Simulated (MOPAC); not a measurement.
# A MOPAC job on C3H6BrCl (2-bromo-1-chloropropane)

Aim: vibrational wavenumbers of C3H6BrCl (2-bromo-1-chloropropane).

The results are computed with MOPAC 23.2.5.

5 further runs of the same task are left out: 3 that didn't finish, 2 set aside as unsound or not needed.

## (1) Starting point

C3H6BrCl: 11 atoms, total charge 0, spin state singlet. As SMILES, `CC(Br)CCl`. All atoms were displaced at random from a relaxed shape.

Bond lengths: C1–C2 1.292 Å, C2–Br3 2.127 Å, C2–C4 1.492 Å, C4–Cl5 1.728 Å, C1–H7 1.105 Å, C1–H8 0.975 Å, C2–H9 1.273 Å, C4–H10 1.120 Å, C4–H11 1.009 Å. Some angles: C1–C2–Br3 120.1°, C1–C2–C4 120.3°, Br3–C2–C4 105.6°, C2–C4–Cl5 119.3°, C1–C2–H9 109.6°, Br3–C2–H9 92.3°, C4–C2–H9 104.5°, C2–C1–H7 101.5°, C2–C1–H8 126.2°, C2–C4–H10 107.8°. A long bond or contact: C1–H6 1.306 Å.

## (2) The job

mol.mop reads:

```
RM1 THERMO ITRY=98 C.I.=(3,2) SCFCRT=1D-12 FORCE MECI CIS THREADS=1 AUX(PRECISION=6)


C     -0.947496 +1    -0.049727 +1     0.876453 +1
C     -0.008400 +1     0.336308 +1     0.077552 +1
Br     1.611876 +1     1.497868 +1     0.819183 +1
C      0.595753 +1    -0.623719 +1    -0.892378 +1
Cl     1.271476 +1    -0.024653 +1    -2.365444 +1
H     -1.340573 +1     0.854098 +1     1.733471 +1
H     -0.400915 +1    -0.747584 +1     1.537027 +1
H     -1.788195 +1    -0.470241 +1     0.615744 +1
H     -0.431046 +1     1.295282 +1    -0.645106 +1
H     -0.237429 +1    -1.076935 +1    -1.488303 +1
H      1.176812 +1    -1.136151 +1    -0.245450 +1
```

Launch:

```sh
$ mopac mol.mop
```

mol.out:

```text
MOPAC v23.2.5
RM1 CALCULATION RESULTS

 *  RM1        - The RM1 Hamiltonian to be used
 *  CIS        - C.I. USES 1 ELECTRON EXCITATIONS ONLY
 *  C.I.=(N,M) - 2 DOUBLY FILLED LEVELS USED IN A C.I. INVOLVING 3 M.O.'S
 *  FORCE      - FORCE CALCULATION SPECIFIED
 *  THREADS=1  - MULTI-THREADING NOT USED
 *  SCFCRT     - DEFAULT SCF CRITERION REPLACED BY   0.100E-11
 *  ITRY=      - DO A MAXIMUM OF    98 ITERATIONS FOR SCF
 *  AUX        - OUTPUT AUXILIARY INFORMATION
 *  MECI       - M.E.C.I. WORKING TO BE PRINTED
 *  THERMO     - THERMODYNAMIC QUANTITIES TO BE CALCULATED
RM1 THERMO ITRY=98 C.I.=(3,2) SCFCRT=1D-12 FORCE MECI CIS THREADS=1 AUX(PRECISION=6)

   ATOM   CHEMICAL          X               Y               Z
  NUMBER   SYMBOL      (ANGSTROMS)     (ANGSTROMS)     (ANGSTROMS)

     1       C         -0.94749600  *  -0.04972700  *   0.87645300  *
     2       C         -0.00840000  *   0.33630800  *   0.07755200  *
     3      Br          1.61187600  *   1.49786800  *   0.81918300  *
     4       C          0.59575300  *  -0.62371900  *  -0.89237800  *
     5      Cl          1.27147600  *  -0.02465300  *  -2.36544400  *
     6       H         -1.34057300  *   0.85409800  *   1.73347100  *
     7       H         -0.40091500  *  -0.74758400  *   1.53702700  *
     8       H         -1.78819500  *  -0.47024100  *   0.61574400  *
     9       H         -0.43104600  *   1.29528200  *  -0.64510600  *
    10       H         -0.23742900  *  -1.07693500  *  -1.48830300  *
    11       H          1.17681200  *  -1.13615100  *  -0.24545000  *

          CARTESIAN COORDINATES

    NO.       ATOM           X           Y           Z

     1         C         -0.9475     -0.0497      0.8765
     2         C         -0.0084      0.3363      0.0776
     3        Br          1.6119      1.4979      0.8192
     4         C          0.5958     -0.6237     -0.8924
     5        Cl          1.2715     -0.0247     -2.3654
     6         H         -1.3406      0.8541      1.7335
     7         H         -0.4009     -0.7476      1.5370
     8         H         -1.7882     -0.4702      0.6157
     9         H         -0.4310      1.2953     -0.6451
    10         H         -0.2374     -1.0769     -1.4883
    11         H          1.1768     -1.1362     -0.2455

           Empirical Formula: C3 H6 Br Cl  =    11 atoms

      MOLECULAR POINT GROUP   :   C1

      RHF CALCULATION, NO. OF DOUBLY OCCUPIED LEVELS = 16

  SCF CRITERION =    0.1000E-11

          HEAT OF FORMATION =      49.938499 KCALS/MOLE

          CARTESIAN COORDINATE DERIVATIVES

   NUMBER  ATOM         X            Y            Z

     1       C    219.810191  -190.172794     1.676328
     2       C   -318.262992    17.480579   142.045274
     3      Br     28.170145    29.516431    -6.202806
     4       C     30.919759    41.918531    57.779687
     5      Cl    -47.387293   -12.037833    11.003598
     6       H    -38.791315    61.065110   -50.370394
     7       H     24.915130    -4.374614    -8.371373
     8       H     62.207182    99.847207    20.580176
     9       H     18.973342   -19.368386   -57.466374
    10       H     25.953319    -3.972214   -22.985006
    11       H     -6.507468   -19.902018   -87.689110

 DIPOLE           X         Y         Z       TOTAL
 POINT-CHG.    -3.549    -2.012     0.101     4.081
 HYBRID         0.185     0.338     0.033     0.386
 SUM           -3.364    -1.674     0.134     3.760

          GRADIENT NORM = 502.64487

 THE GEOMETRY IS NOT AT A STATIONARY POINT ON THE POTENTIAL ENERGY SURFACE

 EITHER ADD 'LET' OR OPTIMIZE THE GEOMETRY SO THAT THE GEOMETRY IS AT A STATIONARY POINT.
 (FOR A TRANSITION STATE, USE 'TS', FOR A GROUND STATE DO A NORMAL GEOMETRY OPTIMIZATION)

          Gradient in FORCE is too large, geometry is not at a stationary point on the P.E.S.

 *                                                                                     *
 *     Error and normal termination messages reported in this calculation              *
 *                                                                                     *
 * Gradient in FORCE is too large, geometry is not at a stationary point on the P.E.S. *
 * JOB ENDED NORMALLY                                                                  *
 *                                                                                     *

 TOTAL JOB TIME:             0.04 SECONDS

 == MOPAC DONE ==
```

Run time: 0.06 s. Hardware: 1 thread of Arm Neoverse N1, shared host.

## (3) Reading the log

The program broke off before the end.

What is wrong: vibrations are asked for away from a stationary point.
